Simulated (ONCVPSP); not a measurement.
**Pseudopotential generation for copper: ONCV, LDA (Perdew-Wang 92)**

Task: generate the file, and judge it by its errors in other configurations, its logarithmic derivatives, its ghosts and its cutoff.

Program: ONCVPSP 4.0.1.1 (patched build). Reference atom: LDA (Perdew-Wang 92), scalar-relativistic, spherical and spin-unpolarised. All values are calculated.

### 1 The design

The settings as typed:

```
element                 : copper (Cu, Z = 29)
type                    : optimised norm-conserving Vanderbilt (ONCV)
frozen core             : [Ar]
valence charge          : 11
reference configuration : 3d9 4s2
partial waves           : 4s: rc 2.10 bohr, ncon 4, nbas 8, qcut 3.4 1/bohr, 1 projector; p scattering state at 0.28 Ha: rc 1.80 bohr, ncon 4, nbas 7, qcut 4.2 1/bohr, 2 projectors, debl 2.2 Ha; 3d: rc 0.85 bohr, ncon 4, nbas 9, qcut 21 1/bohr, 2 projectors, debl 0.6 Ha
local potential         : polynomial inside 0.75 bohr (lpopt 3, dvloc0 3 Ha)
core correction         : Teter function, fcfact 4.5, rcfact 1.65
```

The outer shells as boxes (Hund's rule for the drawing; the calculation is spin-unpolarised):

```
[Ar] core
3d [↑↓][↑↓][↑↓][↑↓][↑ ]
4s [↑↓]
```

### 2 Generation

Input file Cu.dat:

```
# ATOM AND REFERENCE CONFIGURATION
# atsym  z   nc   nv     iexc    psfile
  Cu 29.00    5    2  -001012      upf
#
#   n    l    f
    1    0    2.00
    2    0    2.00
    2    1    6.00
    3    0    2.00
    3    1    6.00
    3    2    9.00
    4    0    2.00
#
# PSEUDOPOTENTIAL AND OPTIMIZATION
# lmax
    2
#
#   l,   rc,      ep,       ncon, nbas, qcut
    0    2.10    0.00    4    8    3.40
    1    1.80    0.28    4    7    4.20
    2    0.85    0.00    4    9   21.00
#
# LOCAL POTENTIAL
# lloc, lpopt,  rc(5),   dvloc0
    4    3    0.75    3.00
#
# VANDERBILT-KLEINMAN-BYLANDER PROJECTORs
# l, nproj, debl
    0    1    2.80
    1    2    2.20
    2    2    0.60
#
# MODEL CORE CHARGE
# icmod, fcfact, rcfact
    3    4.50    1.65
#
# LOG DERIVATIVE ANALYSIS
# epsh1, epsh2, depsh
   -2.00    5.00    0.02
#
# OUTPUT GRID
# rlmax, drl
    6.00    0.01
#
# TEST CONFIGURATIONS
# ncnf
    4
# nvcnf
#   n    l    f
    2
    3    2   10.00
    4    0    1.00
#
    2
    3    2   10.00
    4    0    0.00
#
    2
    3    2    9.00
    4    0    0.00
#
    2
    3    2    8.00
    4    0    0.00
#
```

On the command line:

```sh
oncvpsp.x < Cu.dat > Cu.out
```

The output, Cu.out (without the consistency checks and plot data):

```text
ONCVPSP  (Optimized Norm-Conservinng Vanderbilt PSeudopotential)
scalar-relativistic version 4.0.1.1, modified

#   n    l    f        energy (Ha)
    1    0    2.00    -3.2481129E+02
    2    0    2.00    -3.9181294E+01
    2    1    6.00    -3.3888387E+01
    3    0    2.00    -4.3884066E+00
    3    1    6.00    -2.8360573E+00
    3    2    9.00    -3.5991576E-01
    4    0    2.00    -2.2200894E-01

Reference configufation results
  iterations    32
  all-electron total energy (Ha)   -1.65218958D+03

Begin loop to  construct optimized pseudo wave functions
and semi-local pseudopoentials for all angular momenta

Calculating optimized projector #   1

 for l=   0

    Fraction of norm inside rc  0.323834
    Optimizing pswf for qcut=   3.40 a_B^-1,  ecut=   5.78 Ha
    Residual kinetic energy error=  5.66D-04 Ha

    Energy error per electron        Cutoff
         Ha          eV             Ha
         0.01000     0.27211        3.28
         0.00100     0.02721        5.33
         0.00010     0.00272       19.29
         0.00001     0.00027       37.62

   Wellstate for l =  1  n =  5
     eigenvalue =   0.2800
     asymptotic potential =   0.7800
     half-point radius =  8.6285

   Wellstate for l =  1  n =  6
     eigenvalue =   2.4800
     asymptotic potential =   2.9800
     half-point radius =  3.9478

Calculating optimized projector #   1

 for l=   1

    Fraction of norm inside rc  0.066928
    Optimizing pswf for qcut=   4.21 a_B^-1,  ecut=   8.85 Ha
    Residual kinetic energy error=  1.94D-04 Ha

    Energy error per electron        Cutoff
         Ha          eV             Ha
         0.01000     0.27211        1.23
         0.00100     0.02721        4.17
         0.00010     0.00272       23.82
         0.00001     0.00027       44.95

Calculating optimized projector #   2

 for l=   1

    Fraction of norm inside rc  0.130511
    Optimizing pswf for qcut=   4.21 a_B^-1,  ecut=   8.85 Ha
    Residual kinetic energy error=  3.27D-02 Ha

    Energy error per electron        Cutoff
         Ha          eV             Ha
         0.01000     0.27211       28.81
         0.00100     0.02721       58.89
         0.00010     0.00272       68.35
         0.00001     0.00027       98.06

   Wellstate for l =  2  n =  4
     eigenvalue =   0.2401
     asymptotic potential =   0.7401
     half-point radius =  7.9250

Calculating optimized projector #   1

 for l=   2

    Fraction of norm inside rc  0.529356
    Optimizing pswf for qcut=  21.01 a_B^-1,  ecut= 220.69 Ha
    Residual kinetic energy error=  5.97D-07 Ha

    Energy error per electron        Cutoff
         Ha          eV             Ha
         0.01000     0.27211      120.17
         0.00100     0.02721      147.71
         0.00010     0.00272      169.60
         0.00001     0.00027      188.26

Calculating optimized projector #   2

 for l=   2

    Fraction of norm inside rc  0.022233
    Optimizing pswf for qcut=  21.01 a_B^-1,  ecut= 220.69 Ha
    Residual kinetic energy error=  1.75D-09 Ha

    Energy error per electron        Cutoff
         Ha          eV             Ha
         0.01000     0.27211       76.45
         0.00100     0.02721      111.76
         0.00010     0.00272      140.64
         0.00001     0.00027      164.51

Construct Vanderbilt / Kleinmman-Bylander projectors

B matrix Hermiticity error, ll=   1
   1   2    6.3790E-05

  Orthonormal projector coefficients  1.4030E+01  2.4526E+00

B matrix Hermiticity error, ll=   2
   1   2    3.9832E-05

  Orthonormal projector coefficients -2.7507E+01 -6.0715E+00

Model core correction analysis
  based on d2Exc/dn_idn_j

d2excae - all-electron derivatives

   -2.639540D-02   -6.601762D-03
   -6.600611D-03   -2.995410D-02

d2excps - pseudofunction derivatives with no core correction

   -4.641710D-02   -7.465918D-03
   -7.464783D-03   -3.065966D-02

rms 2nd derivative error    1.003568E-02

rmatch, rhocmatch    0.9391    7.5814

Teter function model core charge with specified parameters

d2excps - pseudofunction derivatives with core correction

   -3.027741D-02   -5.718754D-03
   -5.717641D-03   -2.919346D-02

rms 2nd derivative error    2.074124E-03

Pseudoatom total energy  -50.562405

Diagnostic tests using Vanderbilt-Kleinman-Bylander pseudopotentials
  1 or more projectors used as specified by nproj input data

   l    rcore       rmatch      e in        delta e   norm test  slope test

   0   2.1058055   2.1697423  -0.2220089  -0.0000008   0.9999999   1.0000790

   1   1.8024813   1.8572085   0.2800000   0.0000059   1.0000743   1.0000743
   1   1.8024813   1.8572085   2.4800000   0.0000071   1.0004932   1.0004932

   2   0.8533421   0.8792514  -0.3599158   0.0000041   1.0001598   1.0001464
   2   0.8533421   0.8792514   0.2400842  -0.0000093   1.0003205   1.0003205

 Testing for bound ghosts
   n   l    E NL Schr. Eq   E Basis Diag.   E Cutoff

       0                       -5.368989     42.06  WARNING - GHOST(-)
   1   0       -0.222010       -0.215780     42.06

   2   1       -0.047348        0.023543     67.65

   3   2       -0.359912       -0.319700    607.86

 Testing for highly-localized positive-energy ghosts
       l    <radius>/rc     E Basis Diag.   E Cutoff

       1        0.340203        2.871531     67.65  WARNING - GHOST(+)

Test configuration 0

   n   l     f        eae           eps        diff
   1   0  2.0000 -324.81129017
   2   0  2.0000  -39.18129372
   2   1  6.0000  -33.88838731
   3   0  2.0000   -4.38840659
   3   1  6.0000   -2.83605726
   3   2  9.0000   -0.35991576   -0.35991165    4.11D-06
   4   0  2.0000   -0.22200894   -0.22200972   -7.74D-07

    Total energies and differences
      AE_ref= -1.65218958D+03  AE_tst= -1.65218958D+03  dif=  0.00D+00
      PS_ref= -5.05624052D+01  PS_tst= -5.05624052D+01  dif= -1.56D-13
      PSP excitation error=  1.56D-13

Test configuration 1

   n   l     f        eae           eps        diff
   1   0  2.0000 -324.61996195
   2   0  2.0000  -38.96871653
   2   1  6.0000  -33.67802090
   3   0  2.0000   -4.19494765
   3   1  6.0000   -2.64713068
   3   2 10.0000   -0.19566612   -0.19193941    3.73D-03
   4   0  1.0000   -0.17853985   -0.18083664   -2.30D-03

    Total energies and differences
      AE_ref= -1.65218958D+03  AE_tst= -1.65226354D+03  dif= -7.40D-02
      PS_ref= -5.05624052D+01  PS_tst= -5.06325293D+01  dif= -7.01D-02
      PSP excitation error= -3.83D-03

Test configuration 2

   n   l     f        eae           eps        diff
   1   0  2.0000 -324.93950587
   2   0  2.0000  -39.27851046
   2   1  6.0000  -33.98869132
   3   0  2.0000   -4.51415194
   3   1  6.0000   -2.96742625
   3   2 10.0000   -0.51474213   -0.51009571    4.65D-03

    Total energies and differences
      AE_ref= -1.65218958D+03  AE_tst= -1.65195377D+03  dif=  2.36D-01
      PS_ref= -5.05624052D+01  PS_tst= -5.03192521D+01  dif=  2.43D-01
      PSP excitation error= -7.34D-03

Test configuration 3

   n   l     f        eae           eps        diff
   1   0  2.0000 -325.56606652
   2   0  2.0000  -39.91728589
   2   1  6.0000  -34.62600406
   3   0  2.0000   -5.13741963
   3   1  6.0000   -3.58579148
   3   2  9.0000   -1.10195248   -1.10056840    1.38D-03

    Total energies and differences
      AE_ref= -1.65218958D+03  AE_tst= -1.65115671D+03  dif=  1.03D+00
      PS_ref= -5.05624052D+01  PS_tst= -4.95261404D+01  dif=  1.04D+00
      PSP excitation error= -3.39D-03

Test configuration 4

   n   l     f        eae           eps        diff
   1   0  2.0000 -326.33765681
   2   0  2.0000  -40.70874886
   2   1  6.0000  -35.41544802
   3   0  2.0000   -5.88589633
   3   1  6.0000   -4.32660177
   3   2  8.0000   -1.80999410   -1.82658974   -1.66D-02

    Total energies and differences
      AE_ref= -1.65218958D+03  AE_tst= -1.64970991D+03  dif=  2.48D+00
      PS_ref= -5.05624052D+01  PS_tst= -4.80730441D+01  dif=  2.49D+00
      PSP excitation error= -9.69D-03
```

Run time: 5.2 s. Hardware: 1 thread of Intel Xeon Platinum 8259CL at 2.50GHz, shared host.

Partial waves on a coarse radial grid (AE all-electron, PS pseudo):

| r (bohr) | 3d AE | 3d PS | 4s AE | 4s PS |
| --- | --- | --- | --- | --- |
| 0.105 | 0.1203 | 0.0514 | 0.1098 | 0.0111 |
| 0.210 | 0.4349 | 0.3129 | 0.1299 | 0.0234 |
| 0.315 | 0.7276 | 0.6887 | -0.0679 | 0.0384 |
| 0.420 | 0.9130 | 0.9492 | -0.2271 | 0.0577 |
| 0.525 | 0.9952 | 1.0299 | -0.2805 | 0.0829 |
| 0.630 | 1.0047 | 1.0150 | -0.2463 | 0.1149 |
| 0.735 | 0.9706 | 0.9712 | -0.1590 | 0.1535 |
| 0.840 | 0.9137 | 0.9135 | -0.0473 | 0.1975 |
| 0.945 | 0.8469 | 0.8467 | 0.0701 | 0.2456 |
| 1.050 | 0.7776 | 0.7775 | 0.1824 | 0.2963 |
| 1.155 | 0.7098 | 0.7097 | 0.2839 | 0.3487 |
| 1.260 | 0.6457 | 0.6456 | 0.3720 | 0.4020 |
| 1.365 | 0.5861 | 0.5860 | 0.4463 | 0.4549 |
| 1.470 | 0.5314 | 0.5314 | 0.5071 | 0.5054 |
| 1.575 | 0.4816 | 0.4815 | 0.5555 | 0.5511 |
| 1.680 | 0.4363 | 0.4362 | 0.5928 | 0.5893 |
| 1.785 | 0.3953 | 0.3953 | 0.6201 | 0.6185 |
| 1.890 | 0.3583 | 0.3582 | 0.6389 | 0.6385 |
| 1.995 | 0.3249 | 0.3248 | 0.6503 | 0.6502 |
| 2.100 | 0.2946 | 0.2946 | 0.6553 | 0.6553 |
| 2.205 | 0.2674 | 0.2673 | 0.6550 | 0.6550 |
| 2.310 | 0.2427 | 0.2427 | 0.6503 | 0.6503 |
| 2.415 | 0.2204 | 0.2204 | 0.6418 | 0.6418 |
| 2.520 | 0.2002 | 0.2002 | 0.6303 | 0.6303 |
| 2.625 | 0.1820 | 0.1820 | 0.6163 | 0.6163 |
| 2.730 | 0.1655 | 0.1654 | 0.6003 | 0.6003 |

Densities times 4π (e/bohr³); a dash where the program caps the true core:

| r (bohr) | pseudo valence | true core | model core |
| --- | --- | --- | --- |
| 0.105 | 2.178 | – | 33.62 |
| 0.315 | 43.05 | 154 | 29.92 |
| 0.525 | 34.7 | 45.47 | 23.64 |
| 0.735 | 15.81 | 21.23 | 16.48 |
| 0.945 | 7.362 | 7.346 | 10.04 |
| 1.155 | 3.581 | 2.289 | 5.266 |
| 1.365 | 1.881 | 0.692 | 2.321 |
| 1.575 | 1.086 | 0.2086 | 0.8249 |
| 1.785 | 0.6815 | 0.06334 | 0.2185 |
| 1.995 | 0.451 | 0.01946 | 0.03592 |
| 2.205 | 0.3088 | 0.00606 | 0.001749 |
| 2.415 | 0.2162 | 0.001908 | 0.0002971 |
| 2.625 | 0.1535 | 0.0006079 | 0.0006907 |

### 3 Transferability, from the output's test configurations

Excitation and ionisation energies from 3d9 4s2, with the error of the potential.

```tsv
valence configuration	charge	ΔE all-electron (eV)	error AE − PS (meV)
3d10 4s1	0	-2.012	-104
3d10 4s0	+1	6.417	-200
3d9 4s0	+2	28.106	-92
3d8 4s0	+3	67.475	-264
```

### 4 Logarithmic derivatives

Taken from the files of the generation run. The phase is arctan(r·R′/R) of the radial function R, unwrapped, with energies in Ha. A pole is an energy at which the radial function vanishes at the test radius. The pseudo phase is shifted by a multiple of π to meet the all-electron one at the reference energy. Levels narrower than the energy grid can be missing from the poles. The last column is the largest difference on the grid between −0.5 and +0.5 Ha.

```tsv
channel	radius (bohr)	reference (Ha)	poles AE	poles PS	window around the reference with phases within 0.05 rad (Ha)	largest difference near zero (rad)
s	2.13	-0.22	1.38	1.24, 4.84	below 1.7	0.005
p	1.82	0.28	3.42	2.84, 3.58	below 2.8	0.009
d	0.86	-0.36	3.30	3.30	the whole range	0.000
```

Phases (rad) along the scan:

| E (Ha) | p AE | p PS | s AE | s PS |
| --- | --- | --- | --- | --- |
| -1.98 | 1.240 | 1.197 | 1.187 | 1.182 |
| -1.62 | 1.176 | 1.146 | 1.104 | 1.098 |
| -1.26 | 1.097 | 1.074 | 0.957 | 0.951 |
| -0.90 | 0.982 | 0.965 | 0.648 | 0.640 |
| -0.54 | 0.796 | 0.784 | -0.057 | -0.061 |
| -0.18 | 0.467 | 0.462 | -0.842 | -0.842 |
| 0.18 | -0.074 | -0.075 | -1.210 | -1.213 |
| 0.54 | -0.638 | -0.639 | -1.382 | -1.389 |
| 0.90 | -0.993 | -0.997 | -1.482 | -1.495 |
| 1.26 | -1.193 | -1.196 | -1.552 | -1.574 |
| 1.62 | -1.314 | -1.316 | -1.609 | -1.649 |
| 1.98 | -1.394 | -1.396 | -1.663 | -1.744 |
| 2.34 | -1.453 | -1.453 | -1.724 | -1.917 |
| 2.70 | -1.499 | -1.501 | -1.804 | -2.531 |
| 3.06 | -1.537 | -4.666 | -1.933 | -4.029 |
| 3.42 | -1.570 | -4.699 | -2.207 | -4.428 |
| 3.78 | -1.602 | -4.727 | -2.963 | -4.559 |
| 4.14 | -1.633 | -4.752 | -3.916 | -4.628 |
| 4.50 | -1.666 | -4.777 | -4.285 | -4.676 |
| 4.86 | -1.704 | -4.802 | -4.438 | -4.714 |

### 5 Convergence and ghost test

Read off the output, the cutoffs (Ha) at which the residual kinetic energy of the hardest occupied pseudo-wave falls to 1 and 0.1 mHa per electron: 148 Ha and 170 Ha.

The program's own ghost test: GHOST(-) flagged for s at -146.1 eV; GHOST(+) flagged for p at 78.1 eV.

Cutoff (Ha) at which the first wave of each channel reaches a given error (Ha per electron):

| error | s | p | d |
| --- | --- | --- | --- |
| 1.0e-02 | 3.3 | 1.2 | 120.2 |
| 3.2e-03 | 4.3 | 1.7 | 134.3 |
| 1.0e-03 | 5.3 | 4.2 | 147.7 |
| 3.2e-04 | 7.6 | 6.1 | 158.9 |
| 1.0e-04 | 19.3 | 23.8 | 169.6 |
| 3.2e-05 | 33.5 | 40.6 | 179.3 |
| 1.0e-05 | 37.6 | 45.0 | 188.3 |

### 6 Summary of results

| quantity | value |
| --- | --- |
| cutoffs for 1 and 0.1 mHa per electron, occupied waves | 148 Ha and 170 Ha |
| bound ghosts | s at -146.10 eV |
| GHOST(+) flags | p at 78 eV |
| largest test error (AE − PS) | -264 meV, for 3d8 4s0 |
| largest phase difference near zero energy, channels read | 0.009 rad |
| rms error of d²Exc/dn², without and with the model core | 10.04 and 2.07 mHa |

It has a bound ghost (s), a state that the atom doesn't have, and that rules the file out. The worst unpolarised test, 3d8 4s0, is off by 264 meV on 67.5 eV; by total energies transferability rates as poor. That test lies far up in energy; among those under 40 eV, nearer to bonding, the largest error is 200 meV. The potential is very hard: the looser tolerance needs 148 Ha. At the looser tolerance the 3d wave is the slowest; 4s needs 5 Ha. Near zero energy the phases of the channels with partial waves agree within 0.009 rad. The program also flags highly localised states, GHOST(+) (p). All of this concerns the isolated atom, not yet a solid.
